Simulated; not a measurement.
**C₂H₅ClMg with the probe Na+: a probe moved round a molecule**

A grid of calculations on C₂H₅ClMg (SMILES C[CH2][Mg][Cl]) with the probe Na+, to see where the energy is lowest and how it rises around there.

Method: RKS SPW92 (LDA)/def2-SVP; program: unnamed code.

## (1) Starting geometry

SMILES `C[CH2][Mg][Cl]`, 9 atoms, charge 0, spin multiplicity 1.

Atoms are counted from 1 here; the program's logs count them from 0.

Bond lengths: C1–C2 1.538 Å, C1–H5 1.111 Å, C1–H6 1.113 Å, C1–H7 1.111 Å, C2–Mg3 2.110 Å, C2–H8 1.114 Å, C2–H9 1.113 Å, Mg3–Cl4 2.225 Å. Angles: C2–C1–H5 112.4°, C2–C1–H6 112.4°, C2–C1–H7 112.4°, H5–C1–H6 106.4°, H5–C1–H7 106.5°, H6–C1–H7 106.4°, C1–C2–Mg3 116.0°, C1–C2–H8 110.3°, C1–C2–H9 110.3°, Mg3–C2–H8 107.2°, Mg3–C2–H9 107.3°, H8–C2–H9 105.1°, C2–Mg3–Cl4 179.8°.

As a file:

```
atom     x (Å)     y (Å)     z (Å)
  C1  -0.56386   1.04004   0.29106
  C2   0.20455  -0.25854   0.58968
 Mg3   0.73022  -1.42665  -1.08686
 Cl4   1.28463  -2.65227  -2.85978
  H5  -1.53007   0.85050  -0.22318
  H6  -0.80701   1.61068   1.21571
  H7   0.01121   1.73134  -0.36120
  H8   1.14445  -0.03312   1.14257
  H9  -0.38562  -0.90807   1.27490
```

This geometry comes from a loose relaxation at PBE in a small basis, which is not shown.

## (2) The minimum at this level

Contents of input.yaml:

```yaml
crystal:
  periodic: [false, false, false]
  atoms:
    - { symbol: C, position_ang: [-0.563859, 1.040035, 0.291064] }
    - { symbol: C, position_ang: [0.204547, -0.258541, 0.589681] }
    - { symbol: Mg, position_ang: [0.730219, -1.426648, -1.086863] }
    - { symbol: Cl, position_ang: [1.284632, -2.652266, -2.859782] }
    - { symbol: H, position_ang: [-1.530067, 0.850504, -0.223177] }
    - { symbol: H, position_ang: [-0.807011, 1.610676, 1.21571] }
    - { symbol: H, position_ang: [0.011214, 1.731335, -0.361203] }
    - { symbol: H, position_ang: [1.144452, -0.033121, 1.142566] }
    - { symbol: H, position_ang: [-0.385625, -0.908073, 1.274905] }
basis:
  gaussian: { orbitals: def2-SVP }
hamiltonian:
  xc: lda
output:
  forces: true
relax:
  f_tol: 0.003
  max_steps: 120
```

Launch:

```
dft run input.yaml --threads 1 --pin off --max-ram 2560MiB --backend cpu --events-out ev --progress --plain --runs-dir out
```

Output:

```text
Warning: RAYON_NUM_THREADS=1 ignored (pool sized by the plan → 1); use --threads N
The last accepted step is kept in <dir> (removed where the run ends without a failure and the disk answers)
Engine: dft, aarch64-unknown-linux-gnu
Functional definition: SPW92
  exchange = slater_x
  correlation = pw_c
980 factors; their error is unknown
mean field evaluation 1: about -20016.7940 eV, gradient 6.9e1 eV
mean field evaluation 2: about -19959.3426 eV, gradient 1.4e2 eV
mean field evaluation 4: about -20029.3274 eV, gradient 1.5e1 eV
mean field evaluation 8: about -20029.9745 eV, gradient 2.8e-1 eV
mean field evaluation 16: about -20029.9232 eV, gradient 9.5e-5 eV
mean field -20029.92319048 eV, -736.0861004805 hartree, gradient 6.9e-6 eV, S^2 0.000000; 0 other end points of the search recorded, 0 dependent functions left out
the calculation of the forces begins
reference -20029.92323259 eV, -736.0861020280 hartree; 23, 23 occupied and 66, 66 virtual orbitals, 980 factors
relax step   1: F+E_penalty+E_count = -20029.92319048 eV  Δ(F+E_penalty+E_count) = +0.000e0 eV  max|allowed force component| = 4.304e-1 eV/Å  Δτ_max = 0.0000 Å  (26 SCF iters, accepted)
these checks for a lower state are left out or cut short: starts, cluster_reference, orbital_swaps, neighbouring_geometries, increment
980 factors; their error is unknown
mean field -20029.93390662 eV, -736.0864942914 hartree, gradient 1.7e-5 eV, S^2 0.000000; 0 other end points of the search recorded, 0 dependent functions left out
the calculation of the forces begins
reference -20029.93394873 eV, -736.0864958389 hartree; 23, 23 occupied and 66, 66 virtual orbitals, 980 factors
relax step   2: F+E_penalty+E_count = -20029.93390662 eV  Δ(F+E_penalty+E_count) = -1.072e-2 eV  max|allowed force component| = 1.932e-1 eV/Å  Δτ_max = 0.0385 Å  (29 SCF iters, accepted)
these checks for a lower state are left out or cut short: starts, cluster_reference, orbital_swaps, neighbouring_geometries, increment
980 factors; their error is unknown
mean field evaluation 32: about -20029.9352 eV, gradient 1.6e-5 eV
mean field -20029.93516899 eV, -736.0865406828 hartree, gradient 1.6e-5 eV, S^2 0.000000; 0 other end points of the search recorded, 0 dependent functions left out
the calculation of the forces begins
reference -20029.93521109 eV, -736.0865422297 hartree; 23, 23 occupied and 66, 66 virtual orbitals, 980 factors
relax step   3: F+E_penalty+E_count = -20029.93516899 eV  Δ(F+E_penalty+E_count) = -1.262e-3 eV  max|allowed force component| = 3.482e-2 eV/Å  Δτ_max = 0.0112 Å  (29 SCF iters, accepted)
these checks for a lower state are left out or cut short: starts, cluster_reference, orbital_swaps, neighbouring_geometries, increment
980 factors; their error is unknown
mean field -20029.93521268 eV, -736.0865422883 hartree, gradient 1.6e-5 eV, S^2 0.000000; 0 other end points of the search recorded, 0 dependent functions left out
the calculation of the forces begins
reference -20029.93525476 eV, -736.0865438349 hartree; 23, 23 occupied and 66, 66 virtual orbitals, 980 factors
relax step   4: F+E_penalty+E_count = -20029.93521268 eV  Δ(F+E_penalty+E_count) = -4.369e-5 eV  max|allowed force component| = 7.569e-3 eV/Å  Δτ_max = 0.0017 Å  (21 SCF iters, accepted)
these checks for a lower state are left out or cut short: starts, cluster_reference, orbital_swaps, neighbouring_geometries, increment
980 factors; their error is unknown
mean field -20029.93521718 eV, -736.0865424537 hartree, gradient 9.6e-6 eV, S^2 0.000000; 0 other end points of the search recorded, 0 dependent functions left out
the calculation of the forces begins
reference -20029.93525926 eV, -736.0865440001 hartree; 23, 23 occupied and 66, 66 virtual orbitals, 980 factors
relax step   5: F+E_penalty+E_count = -20029.93521718 eV  Δ(F+E_penalty+E_count) = -4.500e-6 eV  max|allowed force component| = 1.519e-3 eV/Å  Δτ_max = 0.0015 Å  (20 SCF iters, accepted)
980 factors; their error is unknown
mean field evaluation 64: about -20029.9352 eV, gradient 7.4e-6 eV
mean field -20029.93521718 eV, -736.0865424537 hartree, gradient 9.5e-6 eV, S^2 0.000000; 1 other end points of the search recorded, 0 dependent functions left out
the calculation of the forces begins
reference -20029.93525926 eV, -736.0865440001 hartree; 23, 23 occupied and 66, 66 virtual orbitals, 980 factors
Total energy: -20029.93525926 eV, -736.0865440001 hartree
Atom 0 at    -0.556546     1.026478     0.286184 Å, force    -0.000172     0.000357     0.000215 eV/Å
Atom 1 at     0.203614    -0.255937     0.582958 Å, force     0.000250    -0.000370    -0.000392 eV/Å
Atom 2 at     0.720987    -1.407486    -1.074320 Å, force     0.000205    -0.000222    -0.001519 eV/Å
Atom 3 at     1.267908    -2.623022    -2.825684 Å, force    -0.000062    -0.000080     0.000821 eV/Å
Atom 4 at    -1.523716     0.840715    -0.231483 Å, force     0.000049     0.000099     0.000066 eV/Å
Atom 5 at    -0.804868     1.599717     1.210193 Å, force    -0.000107    -0.000014     0.000032 eV/Å
Atom 6 at     0.016848     1.723099    -0.364854 Å, force    -0.000076     0.000057     0.000209 eV/Å
Atom 7 at     1.147508    -0.036389     1.134054 Å, force     0.000092     0.000179     0.000266 eV/Å
Atom 8 at    -0.383233    -0.913273     1.265852 Å, force    -0.000180    -0.000006     0.000302 eV/Å
Dipole moment:    -0.112028     0.250708     0.372190 e Å
```

Wall time 11 s (1 thread of Arm Neoverse V1, shared host); peak memory 0.12 GiB.

Along the way:

```
step  energy from step 1 (eV)  largest force component (eV/Å)
   1                   0.0000                          0.4304
   2                  -0.0107                          0.1932
   3                  -0.0120                          0.0348
   4                  -0.0120                          0.0076
   5                  -0.0120                          0.0015
```

Close pairs (by a distance rule), those that changed most:

```
   bond  before (Å)  after (Å)  change (Å)
 C2–Mg3       2.110      2.083      -0.027
Mg3–Cl4       2.225      2.201      -0.025
  C1–C2       1.538      1.520      -0.018
  C1–H6       1.113      1.115      +0.002
  C1–H5       1.111      1.113      +0.002
  C1–H7       1.111      1.113      +0.002
  C2–H9       1.113      1.115      +0.001
  C2–H8       1.114      1.115      +0.001
```

## (3) Plan of the scan

The probe is moved over the molecule's main plane (x and y are the axes of that plane, centred on the molecule).

The axes are (1) x of the probe's Na atom: 19 values from −6.75 Å; (2) y of the probe's Na atom: 13 values from −4.50 Å.

Nothing else is relaxed (molecule and probe rigid). Energies count from molecule and probe far apart, each relaxed in its own basis (no counterpoise correction). Points are written as (first, second).

The probe Na+ moves over a plane: the molecule's main plane. The molecule is turned into the frame of its main axes, as the inputs below show.

Below, 3 of the grid's runs; all are launched alike.

## (4) The run at (−6.00 Å, −2.25 Å)

Contents of input.yaml:

```yaml
crystal:
  periodic: [false, false, false]
  atoms:
    - { symbol: C, position_ang: [2.249649, -0.593359, 0.0] }
    - { symbol: C, position_ang: [1.330736, 0.617469, 0.00014] }
    - { symbol: Mg, position_ang: [-0.711528, 0.205808, -0.000273] }
    - { symbol: Cl, position_ang: [-2.868857, -0.229918, 0.000133] }
    - { symbol: H, position_ang: [2.101041, -1.243362, -0.890683] }
    - { symbol: H, position_ang: [3.328694, -0.311011, 0.000857] }
    - { symbol: H, position_ang: [2.099941, -1.244476, 0.889688] }
    - { symbol: H, position_ang: [1.531888, 1.265147, 0.884953] }
    - { symbol: H, position_ang: [1.532418, 1.265783, -0.884075] }
    - { symbol: Na, position_ang: [-6.0, -2.25, 0.0] }
total_charge: 1
basis:
  gaussian: { orbitals: def2-SVP }
hamiltonian:
  xc: lda
output:
  forces: true
```

Launch:

```
dft run input.yaml --threads 1 --pin off --max-ram 2560MiB --backend cpu --events-out ev --progress --plain --runs-dir out
```

Output:

```text
Warning: RAYON_NUM_THREADS=1 ignored (pool sized by the plan → 1); use --threads N
Engine: dft, aarch64-unknown-linux-gnu
Functional definition: SPW92
  exchange = slater_x
  correlation = pw_c
1155 factors; their error is unknown
mean field evaluation 1: about -24392.8919 eV, gradient 9.3e1 eV
mean field evaluation 2: about -24256.3441 eV, gradient 1.7e2 eV
mean field evaluation 4: about -24414.7771 eV, gradient 2.5e1 eV
mean field evaluation 8: about -24416.3840 eV, gradient 1.8e-1 eV
mean field evaluation 16: about -24416.3016 eV, gradient 2.9e-4 eV
mean field -24416.30164224 eV, -897.2825353888 hartree, gradient 2.4e-5 eV, S^2 0.000000; 0 other end points of the search recorded, 0 dependent functions left out
the calculation of the forces begins
reference -24416.30171375 eV, -897.2825380166 hartree; 28, 28 occupied and 76, 76 virtual orbitals, 1155 factors
Total energy: -24416.30171375 eV, -897.2825380166 hartree
Atom 0 at     2.249649    -0.593359     0.000000 Å, force    -0.073808    -0.102944    -0.000117 eV/Å
Atom 1 at     1.330736     0.617469     0.000140 Å, force     0.123820     0.007193     0.000203 eV/Å
Atom 2 at    -0.711528     0.205808    -0.000273 Å, force     0.600334     0.156895     0.000039 eV/Å
Atom 3 at    -2.868857    -0.229918     0.000133 Å, force    -0.879108    -0.360220    -0.000063 eV/Å
Atom 4 at     2.101041    -1.243362    -0.890683 Å, force     0.021216     0.014579    -0.003300 eV/Å
Atom 5 at     3.328694    -0.311011     0.000857 Å, force    -0.054789     0.042643    -0.000102 eV/Å
Atom 6 at     2.099941    -1.244476     0.889688 Å, force     0.021340     0.014634     0.003407 eV/Å
Atom 7 at     1.531888     1.265147     0.884953 Å, force    -0.057970    -0.005308     0.004495 eV/Å
Atom 8 at     1.532418     1.265783    -0.884075 Å, force    -0.058027    -0.005280    -0.004583 eV/Å
Atom 9 at    -6.000000    -2.250000     0.000000 Å, force     0.356991     0.237807     0.000021 eV/Å
Dipole moment:    -3.427685    -1.507229    -0.000232 e Å
```

Wall time 2.5 s (1 thread of Arm Neoverse V1, shared host); peak memory 0.13 GiB.

Energy on the map's scale: −15.0 kcal/mol.

## (5) Grid point (−5.25 Å, −0.75 Å)

Edit input.yaml of step 4 so:

```diff
@@ -12,3 +12,3 @@
     - { symbol: H, position_ang: [1.532418, 1.265783, -0.884075] }
-    - { symbol: Na, position_ang: [-6.0, -2.25, 0.0] }
+    - { symbol: Na, position_ang: [-5.25, -0.75, 0.0] }
 total_charge: 1
```

Launch:

```
dft run input.yaml --threads 1 --pin off --max-ram 2560MiB --backend cpu --events-out ev --progress --plain --runs-dir out
```

Output:

```text
Warning: RAYON_NUM_THREADS=1 ignored (pool sized by the plan → 1); use --threads N
Engine: dft, aarch64-unknown-linux-gnu
Functional definition: SPW92
  exchange = slater_x
  correlation = pw_c
1155 factors; their error is unknown
mean field evaluation 1: about -24393.4457 eV, gradient 9.3e1 eV
mean field evaluation 2: about -24253.7273 eV, gradient 1.7e2 eV
mean field evaluation 4: about -24415.6429 eV, gradient 2.3e1 eV
mean field evaluation 8: about -24416.9704 eV, gradient 1.3e-1 eV
mean field evaluation 16: about -24416.8854 eV, gradient 1.3e-3 eV
mean field -24416.88540427 eV, -897.3039882476 hartree, gradient 5.1e-6 eV, S^2 0.000000; 0 other end points of the search recorded, 0 dependent functions left out
the calculation of the forces begins
reference -24416.88546837 eV, -897.3039906031 hartree; 28, 28 occupied and 76, 76 virtual orbitals, 1155 factors
Total energy: -24416.88546837 eV, -897.3039906031 hartree
Atom 0 at     2.249649    -0.593359     0.000000 Å, force    -0.129449    -0.167738    -0.000179 eV/Å
Atom 1 at     1.330736     0.617469     0.000140 Å, force     0.218164     0.022322     0.000285 eV/Å
Atom 2 at    -0.711528     0.205808    -0.000273 Å, force     1.088211     0.237332    -0.000083 eV/Å
Atom 3 at    -2.868857    -0.229918     0.000133 Å, force    -0.707226    -0.143730     0.000059 eV/Å
Atom 4 at     2.101041    -1.243362    -0.890683 Å, force     0.029341     0.022766     0.000777 eV/Å
Atom 5 at     3.328694    -0.311011     0.000857 Å, force    -0.077758     0.073833    -0.000092 eV/Å
Atom 6 at     2.099941    -1.244476     0.889688 Å, force     0.029489     0.022827    -0.000652 eV/Å
Atom 7 at     1.531888     1.265147     0.884953 Å, force    -0.093098    -0.005958     0.012795 eV/Å
Atom 8 at     1.532418     1.265783    -0.884075 Å, force    -0.093181    -0.005926    -0.012906 eV/Å
Atom 9 at    -5.250000    -0.750000     0.000000 Å, force    -0.264492    -0.055728    -0.000004 eV/Å
Dipole moment:    -2.478197    -0.340303    -0.000233 e Å
```

It took 2.6 s on 1 thread of Arm Neoverse V1, shared host; peak memory 0.13 GiB.

Energy on the map's scale: −28.5 kcal/mol.

## (6) The run at (−0.75 Å, −4.50 Å)

Edit input.yaml of step 5 so:

```diff
@@ -12,3 +12,3 @@
     - { symbol: H, position_ang: [1.532418, 1.265783, -0.884075] }
-    - { symbol: Na, position_ang: [-5.25, -0.75, 0.0] }
+    - { symbol: Na, position_ang: [-0.75, -4.5, 0.0] }
 total_charge: 1
```

Launch:

```
dft run input.yaml --threads 1 --pin off --max-ram 2560MiB --backend cpu --events-out ev --progress --plain --runs-dir out
```

Output:

```text
Warning: RAYON_NUM_THREADS=1 ignored (pool sized by the plan → 1); use --threads N
Engine: dft, aarch64-unknown-linux-gnu
Functional definition: SPW92
  exchange = slater_x
  correlation = pw_c
1155 factors; their error is unknown
mean field evaluation 1: about -24392.1998 eV, gradient 9.3e1 eV
mean field evaluation 2: about -24260.8980 eV, gradient 1.7e2 eV
mean field evaluation 4: about -24414.0168 eV, gradient 2.5e1 eV
mean field evaluation 8: about -24415.7947 eV, gradient 1.8e-1 eV
mean field evaluation 16: about -24415.7106 eV, gradient 2.1e-4 eV
mean field -24415.71061913 eV, -897.2608156900 hartree, gradient 1.4e-5 eV, S^2 0.000000; 0 other end points of the search recorded, 0 dependent functions left out
the calculation of the forces begins
reference -24415.71069313 eV, -897.2608184093 hartree; 28, 28 occupied and 76, 76 virtual orbitals, 1155 factors
Total energy: -24415.71069313 eV, -897.2608184093 hartree
Atom 0 at     2.249649    -0.593359     0.000000 Å, force     0.028615    -0.003488    -0.000255 eV/Å
Atom 1 at     1.330736     0.617469     0.000140 Å, force     0.033127    -0.168945     0.000181 eV/Å
Atom 2 at    -0.711528     0.205808    -0.000273 Å, force     0.035149     0.552849     0.000115 eV/Å
Atom 3 at    -2.868857    -0.229918     0.000133 Å, force     0.050504    -0.371092    -0.000138 eV/Å
Atom 4 at     2.101041    -1.243362    -0.890683 Å, force     0.038035     0.013291    -0.093442 eV/Å
Atom 5 at     3.328694    -0.311011     0.000857 Å, force    -0.026582    -0.037804    -0.000104 eV/Å
Atom 6 at     2.099941    -1.244476     0.889688 Å, force     0.038039     0.013159     0.093723 eV/Å
Atom 7 at     1.531888     1.265147     0.884953 Å, force    -0.050200    -0.032205     0.001999 eV/Å
Atom 8 at     1.532418     1.265783    -0.884075 Å, force    -0.050221    -0.032215    -0.002114 eV/Å
Atom 9 at    -0.750000    -4.500000     0.000000 Å, force    -0.096467     0.066450     0.000035 eV/Å
Dipole moment:     0.340680    -3.175712    -0.000239 e Å
```

Wall time 2.7 s (1 thread of Arm Neoverse V1, shared host); peak memory 0.13 GiB.

On the map this point reads −1.4 kcal/mol.

## (7) The map

176 points were computed, and 71 have no value (skipped by design, atoms too close, or no result). Energies in kcal/mol, from molecule and probe far apart, each relaxed in its own basis (no counterpoise correction); the table lists every other line.

```csv
"y of the probe's Na atom (Å) ↓, x of the probe's Na atom (Å) →",−6.75,−5.25,−3.75,−2.25,−0.75,0.75,2.25,3.75,5.25,6.75
4.50,−2.9,−3.5,−3.2,−0.8,1.1,−0.3,−2.1,−1.2,0.1,0.5
3.75,−4.1,−6.2,−7.1,−3.2,0.3,−3.6,−6.6,−3.7,−0.6,0.3
3.00,−5.8,−10.7,−14.0,−6.6,2.3,−4.6,−9.1,−7.7,−1.7,0.1
2.25,−8.0,−16.9,−22.2,−2.2,–,–,–,−12.3,−3.2,−0.3
1.50,−10.5,−23.9,–,–,–,–,–,−12.2,−5.4,−0.8
0.75,−12.5,−28.2,–,–,–,–,–,–,−7.1,−1.5
0.00,−13.6,−28.0,–,–,–,–,–,–,−7.0,−2.0
−0.75,−13.4,−28.5,–,–,–,–,–,–,−7.3,−2.1
−1.50,−12.0,−27.6,–,–,–,–,–,–,−7.7,−1.7
−2.25,−9.9,−22.1,−20.5,–,4.9,5.7,–,−6.7,−5.8,−1.0
−3.00,−7.7,−15.5,−23.1,−17.8,−4.0,−3.7,−3.7,−8.6,−3.0,−0.4
−3.75,−5.8,−10.1,−14.1,−10.9,−2.9,−2.1,−5.0,−3.8,−1.1,0.0
−4.50,−4.4,−6.4,−7.9,−5.8,−1.4,−0.4,−1.5,−1.1,−0.2,0.3
```

The largest force on an atom (eV/Å) at each point:

| y of the probe's Na atom (Å) ↓, x of the probe's Na atom (Å) → | −6.75 | −5.25 | −3.75 | −2.25 | −0.75 | 0.75 | 2.25 | 3.75 | 5.25 | 6.75 |
| --- | --- | --- | --- | --- | --- | --- | --- | --- | --- | --- |
| 4.50 | 0.24 | 0.34 | 0.45 | 0.55 | 0.67 | 0.63 | 0.47 | 0.33 | 0.24 | 0.18 |
| 3.75 | 0.30 | 0.50 | 0.65 | 0.75 | 0.98 | 0.88 | 0.59 | 0.40 | 0.27 | 0.19 |
| 3.00 | 0.41 | 0.76 | 0.96 | 1.18 | 1.85 | 1.34 | 0.73 | 0.51 | 0.31 | 0.21 |
| 2.25 | 0.55 | 1.07 | 1.18 | 2.39 | – | – | – | 0.63 | 0.35 | 0.23 |
| 1.50 | 0.69 | 1.31 | – | – | – | – | – | 0.97 | 0.58 | 0.29 |
| 0.75 | 0.81 | 1.11 | – | – | – | – | – | – | 0.86 | 0.41 |
| 0.00 | 0.86 | 1.14 | – | – | – | – | – | – | 0.93 | 0.48 |
| −0.75 | 0.85 | 1.11 | – | – | – | – | – | – | 0.83 | 0.46 |
| −1.50 | 0.77 | 1.29 | – | – | – | – | – | – | 0.69 | 0.39 |
| −2.25 | 0.64 | 1.29 | 2.16 | – | 2.79 | 1.79 | – | 1.22 | 0.59 | 0.29 |
| −3.00 | 0.50 | 0.99 | 1.25 | 1.16 | 1.24 | 1.04 | 0.92 | 0.48 | 0.37 | 0.22 |
| −3.75 | 0.38 | 0.69 | 0.95 | 0.86 | 0.78 | 0.71 | 0.54 | 0.39 | 0.27 | 0.20 |
| −4.50 | 0.28 | 0.45 | 0.61 | 0.57 | 0.55 | 0.52 | 0.43 | 0.32 | 0.24 | 0.18 |

The charge on the probe (e) at each point:

| y of the probe's Na atom (Å) ↓, x of the probe's Na atom (Å) → | −6.75 | −5.25 | −3.75 | −2.25 | −0.75 | 0.75 | 2.25 | 3.75 | 5.25 | 6.75 |
| --- | --- | --- | --- | --- | --- | --- | --- | --- | --- | --- |
| 4.50 | 1.00 | 0.99 | 0.97 | 0.96 | 0.97 | 0.96 | 0.94 | 0.97 | 0.99 | 1.00 |
| 3.75 | 0.99 | 0.96 | 0.92 | 0.89 | 0.91 | 0.86 | 0.85 | 0.93 | 0.99 | 1.00 |
| 3.00 | 0.98 | 0.92 | 0.84 | 0.84 | 0.92 | 0.80 | 0.79 | 0.87 | 0.97 | 1.00 |
| 2.25 | 0.97 | 0.87 | 0.77 | 0.92 | – | – | – | 0.79 | 0.96 | 0.99 |
| 1.50 | 0.95 | 0.81 | – | – | – | – | – | 0.79 | 0.93 | 0.98 |
| 0.75 | 0.93 | 0.79 | – | – | – | – | – | – | 0.94 | 0.97 |
| 0.00 | 0.93 | 0.79 | – | – | – | – | – | – | 0.96 | 0.96 |
| −0.75 | 0.93 | 0.79 | – | – | – | – | – | – | 0.93 | 0.96 |
| −1.50 | 0.94 | 0.80 | – | – | – | – | – | – | 0.87 | 0.96 |
| −2.25 | 0.96 | 0.84 | 0.79 | – | 0.93 | 0.81 | – | 0.80 | 0.90 | 0.98 |
| −3.00 | 0.97 | 0.90 | 0.80 | 0.78 | 0.83 | 0.76 | 0.82 | 0.83 | 0.95 | 0.99 |
| −3.75 | 0.99 | 0.95 | 0.89 | 0.87 | 0.90 | 0.89 | 0.86 | 0.93 | 0.98 | 0.99 |
| −4.50 | 0.99 | 0.98 | 0.95 | 0.94 | 0.96 | 0.96 | 0.95 | 0.97 | 0.99 | 1.00 |

## (8) Summary of results

| quantity | value |
| --- | --- |
| lowest point | (−5.25 Å, −0.75 Å) [nearest 1 Cl at 2.44 Å], −28.5 kcal/mol |
| highest computed point (blank points may lie higher) | (0.75 Å, −2.25 Å), 34.2 kcal/mol above the lowest |
| largest force on an atom (eV/Å) | 0.18 at (6.75 Å, −4.50 Å) to 2.79 at (−0.75 Å, −2.25 Å); 1.11 at the lowest point |
| charge on the probe (e) | 0.76 at (0.75 Å, −3.00 Å) to 1.00 at (6.75 Å, 4.50 Å); 0.79 at the lowest point |
| time for the whole task | 8.2 min on 1 thread, shared host |

**Reading.** The lowest computed point is at (−5.25 Å, −0.75 Å) [nearest 1 Cl at 2.44 Å], −28.5 kcal/mol from molecule and probe far apart, each relaxed in its own basis (no counterpoise correction). The grid is coarse, so the lowest point of the scanned range may lie between grid points; coordinates that were held can hide deeper minima. The highest computed point, (0.75 Å, −2.25 Å) [nearest 2 H at 1.90 Å], lies 34.2 kcal/mol above the lowest. Between some neighbouring points the energy changes steeply, from close contacts of the rigid frames or a change of state; the map doesn't tell which. No counterpoise correction was made, so wells between separate parts tend to come out somewhat too deep.
